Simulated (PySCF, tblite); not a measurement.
# C₅H₁₀GeOSi₂: geometry, infrared bands and NMR shifts

What infrared bands and NMR shifts should C₅H₁₀GeOSi₂ (`C#C[Si@@H]1C[Si@H](C=O)[CH2][GeH2]1`) show?

The runs use tblite 0.8.0 and PySCF 2.14.0, with density-fitted response routines of our own; the level of theory stands in each step. All values are computed, except where a source is named. Atoms are numbered from 0 throughout.

## (1) Starting geometry

19 atoms, charge 0, multiplicity 1; geometry from: force field or distance geometry start.

Bonds of the start (Å): C0–C1 1.21, C1–Si2 1.82, Si2–C3 1.88, C3–Si4 1.84, Si4–C5 1.85, C5–O6 1.24, Si4–C7 1.89, C7–Ge8 1.96, Ge8–Si2 2.32, C0–H9 1.06, Si2–H10 1.43, C3–H11 1.14, C3–H12 1.08, Si4–H13 1.46, C5–H14 1.10, C7–H15 1.09, C7–H16 1.09, Ge8–H17 1.54, Ge8–H18 1.54.

## (2) Optimising the geometry with GFN2-xTB

The job: settings as JSON, then the geometry in Å.

```
{"job": {"kind": "relax", "xc": "GFN2-xTB", "basis": "xTB"}, "charge": 0, "multiplicity": 1}
C      3.029700     0.926000    -1.437800
C      2.290000     0.617400    -0.537400
Si     1.215900     0.130200     0.849000
C      0.450100    -1.561600     0.543700
Si    -0.986300    -1.127300    -0.522400
C     -0.560000     0.048800    -1.888800
O     -1.066600    -0.117300    -3.007000
C     -2.010000    -0.089000     0.673500
Ge    -0.734400     1.382800     0.899700
H      3.667200     1.211300    -2.236900
H      1.981500     0.222800     2.057100
H      0.040300    -1.945300     1.533100
H      1.159700    -2.259500     0.111800
H     -1.710600    -2.279800    -1.045700
H      0.123500     0.893300    -1.751100
H     -2.931800     0.205500     0.165200
H     -2.143100    -0.671400     1.588900
H     -0.972000     2.040300     2.277300
H     -0.853100     2.382100    -0.264300
```

On the command line:

```console
$ OMP_NUM_THREADS=1 python probes_run.py task.json out
```

The driver reads the jobs from task.json and runs them one after another.

The program printed:

```text
step      E/eV     max force
  0    -682.60053    3.260
  1    -682.72560    3.800
  2    -682.84441    1.051
  3    -682.88898    2.205
  4    -682.99405    1.298
  5    -683.05623    0.544
  6    -683.09058    0.412
  7    -683.11276    0.509
  8    -683.13203    0.429
  9    -683.14684    0.294
 10    -683.16016    0.281
 11    -683.16955    0.258
 12    -683.17723    0.279
 13    -683.18466    0.201
 14    -683.19194    0.269
 15    -683.19837    0.223
 16    -683.20391    0.232
 17    -683.20976    0.220
 18    -683.21637    0.242
 19    -683.22266    0.247
 20    -683.22844    0.232
 21    -683.23469    0.259
 22    -683.24138    0.213
 23    -683.24778    0.236
 24    -683.25379    0.194
 25    -683.25984    0.213
 26    -683.26644    0.211
 27    -683.27304    0.260
 28    -683.27794    0.193
 29    -683.28093    0.123
 30    -683.28301    0.115
 31    -683.28500    0.120
 32    -683.28727    0.139
 33    -683.28980    0.165
 34    -683.29258    0.211
 35    -683.29531    0.199
 36    -683.29738    0.124
 37    -683.29871    0.081
 38    -683.29960    0.064
 39    -683.30033    0.093
 40    -683.30104    0.092
 41    -683.30180    0.067
 42    -683.30251    0.056
 43    -683.30311    0.069
 44    -683.30356    0.076
 45    -683.30401    0.067
 46    -683.30461    0.061
 47    -683.30531    0.063
 48    -683.30608    0.079
 49    -683.30675    0.078
 50    -683.30734    0.063
 51    -683.30798    0.090
 52    -683.30874    0.090
 53    -683.30943    0.054
 54    -683.30986    0.039
 55    -683.31019    0.042
 56    -683.31058    0.061
 57    -683.31116    0.074
 58    -683.31197    0.070
 59    -683.31287    0.098
 60    -683.31360    0.089
 61    -683.31418    0.074
 62    -683.31466    0.052
 63    -683.31497    0.040
 64    -683.31509    0.128
 65    -683.31524    0.048
 66    -683.31539    0.022
 67    -683.31557    0.057
 68    -683.31575    0.065
 69    -683.31593    0.047
 70    -683.31605    0.020
 71    -683.31612    0.018
 72    -683.31619    0.028
 73    -683.31625    0.027
 74    -683.31631    0.022
 75    -683.31637    0.019
 76    -683.31641    0.016
 77    -683.31644    0.014
 78    -683.31646    0.013
 79    -683.31649    0.015
 80    -683.31652    0.016
 81    -683.31654    0.016
 82    -683.31657    0.014
 83    -683.31658    0.010
 84    -683.31660    0.011
 85    -683.31662    0.012
 86    -683.31665    0.013
 87    -683.31666    0.008
```

The steps of the relaxation: (not every step is listed)

```csv
step,energy from step 0 (eV),largest force (eV/Å)
0,0.0000,3.2595
1,-0.1251,3.8004
2,-0.2439,1.0509
3,-0.2884,2.2053
4,-0.3935,1.2976
5,-0.4557,0.5441
6,-0.4900,0.4121
7,-0.5122,0.5092
8,-0.5315,0.4293
15,-0.5978,0.2231
22,-0.6409,0.2125
29,-0.6804,0.1232
36,-0.6968,0.1236
43,-0.7026,0.0686
50,-0.7068,0.0632
57,-0.7106,0.0739
64,-0.7146,0.1281
71,-0.7156,0.0183
78,-0.7159,0.0132
82,-0.7160,0.0142
83,-0.7160,0.0099
84,-0.7161,0.0110
85,-0.7161,0.0117
86,-0.7161,0.0127
87,-0.7161,0.0081
```

Close pairs (by a distance rule), those that changed most:

```csv
bond,before (Å),after (Å),change (Å)
C3–Si4,1.841,1.911,+0.070
Si4–C5,1.853,1.916,+0.064
C3–H11,1.138,1.090,-0.048
Si2–Ge8,2.318,2.356,+0.038
Si2–H10,1.433,1.471,+0.037
C7–Ge8,1.961,1.997,+0.037
Si2–C3,1.882,1.918,+0.036
C5–O6,1.239,1.203,-0.036
```

The next job starts from the end point, and lists it.

## (3) Harmonic vibrations with GFN2-xTB

The job: settings as JSON, then the geometry in Å.

```
{"job": {"kind": "ir", "xc": "GFN2-xTB", "basis": "xTB"}, "charge": 0, "multiplicity": 1}
C      3.131549     1.124888    -1.287980
C      2.422797     0.734266    -0.398029
Si     1.305401     0.132076     0.949297
C      0.528315    -1.528369     0.384677
Si    -1.152948    -1.215760    -0.468303
C     -0.740502    -0.354466    -2.129484
O     -0.960895    -0.809557    -3.221053
C     -2.025115     0.117432     0.573357
Ge    -0.639727     1.452116     1.110402
H      3.754827     1.464307    -2.065607
H      2.102855    -0.017299     2.175767
H      0.361909    -2.157889     1.258787
H      1.207403    -2.078421    -0.264021
H     -1.938468    -2.433086    -0.688712
H     -0.260004     0.652427    -2.045661
H     -2.848749     0.579826     0.034039
H     -2.453096    -0.342660     1.463107
H     -1.055919     2.047923     2.443730
H     -0.749436     2.641497     0.183387
```

The program printed:

```text
mode    cm-1     km/mol
  1      32.9      1.90
  2      51.1      2.22
  3      66.6      4.06
  4      78.7      1.48
  5     113.9      0.97
  6     153.7      1.03
  7     168.1      3.58
  8     205.1      1.23
  9     236.5      8.10
 10     247.3     15.90
 11     286.6     18.56
 12     324.5     15.79
 13     359.5      3.21
 14     369.0     13.75
 15     487.6     22.64
 16     527.0     13.14
 17     542.1    154.79
 18     551.1     42.61
 19     593.8     88.12
 20     604.9     52.73
 21     633.2     88.22
 22     645.4    138.05
 23     665.0     36.72
 24     673.3     12.37
 25     682.7     35.94
 26     687.5    102.24
 27     704.2    101.18
 28     736.4     93.76
 29     750.8    140.17
 30     758.2    131.35
 31     798.1    325.04
 32     868.2    210.78
 33     966.1      2.47
 34     991.8      9.97
 35    1072.5     37.62
 36    1105.4     58.07
 37    1360.8     18.85
 38    1444.0      2.85
 39    1450.0      1.01
 40    1754.0    226.02
 41    1843.7    458.44
 42    1929.4    510.87
 43    2172.4    379.66
 44    2198.5     34.50
 45    2243.8    389.97
 46    2608.1    173.47
 47    2973.9     12.50
 48    2978.6     48.23
 49    2992.1     14.86
 50    2998.8     17.86
 51    3349.5      0.07
```

Hardware: 1 thread of Arm Neoverse N1, shared host.

Which atoms move in the most intense modes:

```csv
cm⁻¹,km/mol,atoms
798,325.0,"Si4 30 %, C7 18 %, C3 15 %, H14 11 %"
868,210.8,"H17 48 %, H18 48 %"
1754,226.0,"C5 59 %, O6 41 %"
1844,458.4,"H17 76 %, H18 22 %"
1929,510.9,"H18 76 %, H17 22 %"
2172,379.7,H10 97 %
2244,390.0,H13 97 %
2608,173.5,H14 94 %
```

## (4) NMR shieldings: PBE0/pcSseg-1

Settings changed since step 3:

```diff
@@ -1,2 +1,2 @@
-{"job": {"kind": "ir", "xc": "GFN2-xTB", "basis": "xTB"}, "charge": 0, "multiplicity": 1}
+{"job": {"kind": "nmr", "xc": "PBE0", "basis": "pcSseg-1"}, "charge": 0, "multiplicity": 1}
 C      3.131549     1.124888    -1.287980
```

Method: GIAO PBE0/pcSseg-1 NMR shielding, non-relativistic, gas phase.

The program printed:

```text
coarse grid: 76040 points
cycle   1  E = -2926.4153626883  dE =  3.119e-01  |g| = 1.192e+00  |ddm| = 4.301e+00
cycle   2  E = -2926.0241898104  dE =  3.912e-01  |g| = 1.807e+00  |ddm| = 2.346e+00
cycle   3  E = -2926.5788186294  dE = -5.546e-01  |g| = 4.248e-01  |ddm| = 1.854e+00
cycle   4  E = -2926.6109201087  dE = -3.210e-02  |g| = 9.336e-02  |ddm| = 3.312e-01
cycle   5  E = -2926.6121756809  dE = -1.256e-03  |g| = 3.422e-02  |ddm| = 9.675e-02
cycle   6  E = -2926.6124356431  dE = -2.600e-04  |g| = 1.480e-02  |ddm| = 3.638e-02
cycle   7  E = -2926.6124865129  dE = -5.087e-05  |g| = 4.503e-03  |ddm| = 1.327e-02
cycle   8  E = -2926.6124915004  dE = -4.987e-06  |g| = 1.020e-03  |ddm| = 4.987e-03
final grid: 157864 points
cycle   9  E = -2926.6125188762  dE =  2.787e-07  |g| = 1.754e-03  |ddm| = 3.753e-03
cycle  10  E = -2926.6125172778  dE =  1.598e-06  |g| = 3.420e-03  |ddm| = 3.625e-03
cycle  11  E = -2926.6125194663  dE = -2.188e-06  |g| = 3.381e-04  |ddm| = 2.349e-03
cycle  12  E = -2926.6125194924  dE = -2.606e-08  |g| = 4.250e-05  |ddm| = 3.578e-04
cycle  13  E = -2926.6125194927  dE = -3.752e-10  |g| = 2.178e-05  |ddm| = 5.016e-05
converged SCF energy = -2926.6125194927

GIAO shielding tensors (ppm)
atom      isotropic    diamagn.    paramagn.     s11        s22        s33       span
  0 C       78.391     260.511    -182.120     -4.103     -0.673    239.949    244.052
  1 C       98.759     259.442    -160.683     -0.804      5.810    291.270    292.074
  2 Si     408.989     879.670    -470.682    385.112    396.987    444.866     59.754
  3 C      188.710     258.332     -69.622    181.913    188.441    195.775     13.862
  4 Si     368.986     880.484    -511.498    315.166    377.574    414.218     99.052
  5 C      -59.419     255.319    -314.738   -186.404    -83.302     91.448    277.852
  6 O     -592.599     395.607    -988.206  -1656.189   -540.868    419.260   2075.450
  7 C      195.609     257.285     -61.676    189.456    194.493    202.877     13.421
  8 Ge    1568.445    2758.133   -1189.689   1479.100   1527.197   1699.037    219.937
  9 H       29.520      32.947      -3.427     24.349     24.454     39.757     15.408
 10 H       26.730      27.081      -0.352     23.181     24.130     32.878      9.697
 11 H       31.719      30.830       0.889     26.806     27.991     40.360     13.554
 12 H       31.135      30.964       0.171     25.481     28.013     39.911     14.430
 13 H       27.046      28.922      -1.876     23.171     24.118     33.849     10.678
 14 H       19.324      31.940     -12.616     13.618     19.746     24.608     10.991
 15 H       31.258      30.860       0.398     24.702     27.768     41.305     16.603
 16 H       31.718      31.049       0.669     25.861     28.282     41.011     15.150
 17 H       27.376      29.504      -2.128     20.404     21.903     39.821     19.417
 18 H       27.470      30.386      -2.916     20.956     22.038     39.417     18.461
```

It took 1.9 min on 1 thread of Arm Neoverse N1, shared host; peak memory 1.2 GiB.

Shifts follow as δ = σ(reference) − σ, with reference shieldings (ppm) from runs at the same level and on the same kind of geometry: ¹H TMS 31.72, ¹³C TMS 186.9, ²⁹Si TMS 349.2, ¹⁷O H2O 336.1, ⁷³Ge GeMe4 1331. The references are single molecules in the gas phase, so shifts against H2O, NH3, PH3, H3PO4 or CFCl3 are not on the usual liquid scales and can be off by tens of ppm.

```csv
atoms,environment,σ (ppm),δ (ppm)
C5,carbonyl carbon,-59.4,246.3
C0,terminal alkyne carbon,78.4,108.5
C1,alkyne carbon,98.8,88.2
C3,sp3 CH2 bonded to 2 Si,188.7,-1.8
C7,sp3 CH2 bonded to Ge and Si,195.6,-8.7
H14,hydrogen on a carbonyl carbon,19.32,12.39
H10,"hydrogen on a silicon bonded to 2 C, Ge, in a 5-membered ring",26.73,4.99
H13,"hydrogen on a silicon bonded to 3 C, in a 5-membered ring",27.05,4.67
H17,"hydrogen on a germanium bonded to C, Si, in a 5-membered ring",27.38,4.34
H18,"hydrogen on a germanium bonded to C, Si, in a 5-membered ring",27.47,4.25
H9,hydrogen on a terminal alkyne carbon,29.52,2.20
H12,hydrogen on an sp3 CH2 bonded to 2 Si,31.14,0.58
H15,hydrogen on an sp3 CH2 bonded to Ge and Si,31.26,0.46
H16,hydrogen on an sp3 CH2 bonded to Ge and Si,31.72,0.00
H11,hydrogen on an sp3 CH2 bonded to 2 Si,31.72,0.00
Si4,"silicon bonded to 3 C, H, in a 5-membered ring",369.0,-19.8
Si2,"silicon bonded to 2 C, Ge, H, in a 5-membered ring",409.0,-59.8
O6,carbonyl oxygen,-592.6,928.7
Ge8,"germanium bonded to C, Si, 2 H, in a 5-membered ring",1568,-237
```

Charges from the same density, by scheme (e):

```csv
atoms,Mulliken,IAO,Hirshfeld,ESP fit
C0,-0.21,-0.18,-0.08,-0.34
C1,-0.16,-0.32,-0.16,-0.15
Si2,0.74,0.65,0.30,0.34
C3,-0.85,-0.81,-0.25,-0.34
Si4,0.80,0.86,0.35,0.34
C5,-0.01,0.00,0.04,0.42
O6,-0.33,-0.36,-0.22,-0.45
C7,-0.78,-0.78,-0.24,-0.37
Ge8,-0.05,0.32,0.24,0.14
```

Mayer bond orders: C0–C1 2.54, C1–Si2 0.90, Si2–C3 0.90, C3–Si4 0.90, Si4–C5 0.87, C5–O6 1.95, Si4–C7 0.88, C7–Ge8 0.94, Ge8–Si2 0.91.

Ring of atoms Si2, C3, Si4, C7, Ge8: NICS(0) -3.0, NICS(1) -1.8, NICS(1)zz 1.8 ppm (means of both faces; NICS(1) differs between them: -3.2 and -0.4).

## (5) What came out

| quantity | value |
| --- | --- |
| strongest single infrared mode (GFN2-xTB) | 1929 cm⁻¹, 511 km/mol |
| zero-point energy (GFN2-xTB) | 75.8 kcal/mol |
| ¹³C shifts against TMS (PBE0/pcSseg-1) | 246.3, 108.5, 88.2, -1.8, -8.7 ppm |
| ¹H shifts against TMS (PBE0/pcSseg-1) | 12.39, 4.99, 4.67, 4.34, 4.25, 2.20, 0.58, 0.46, 0.00, 0.00 ppm |
| ²⁹Si shifts against TMS (PBE0/pcSseg-1) | -19.8, -59.8 ppm |
| ¹⁷O shifts against H2O (PBE0/pcSseg-1) | 928.7 ppm |
| ⁷³Ge shifts against GeMe4 (PBE0/pcSseg-1) | -237 ppm |

**Reading.** Over 87 steps the energy fell by 0.716 eV; of the close pairs, C3–Si4 changed most, 1.841 to 1.911 Å. No mode is imaginary among the 51: a minimum at this level. The strongest single mode, at 1929 cm⁻¹, moves mainly H18. Unscaled tight-binding wavenumbers are off by several per cent, some by more. Its intensities can rank the bands wrongly. At PBE0/pcSseg-1: Shielding is most anisotropic at O6 (span 2075 ppm, paramagnetic term -988 ppm). Spin-orbit coupling is left out, which matters for shieldings and couplings at and beside the heavy atoms.
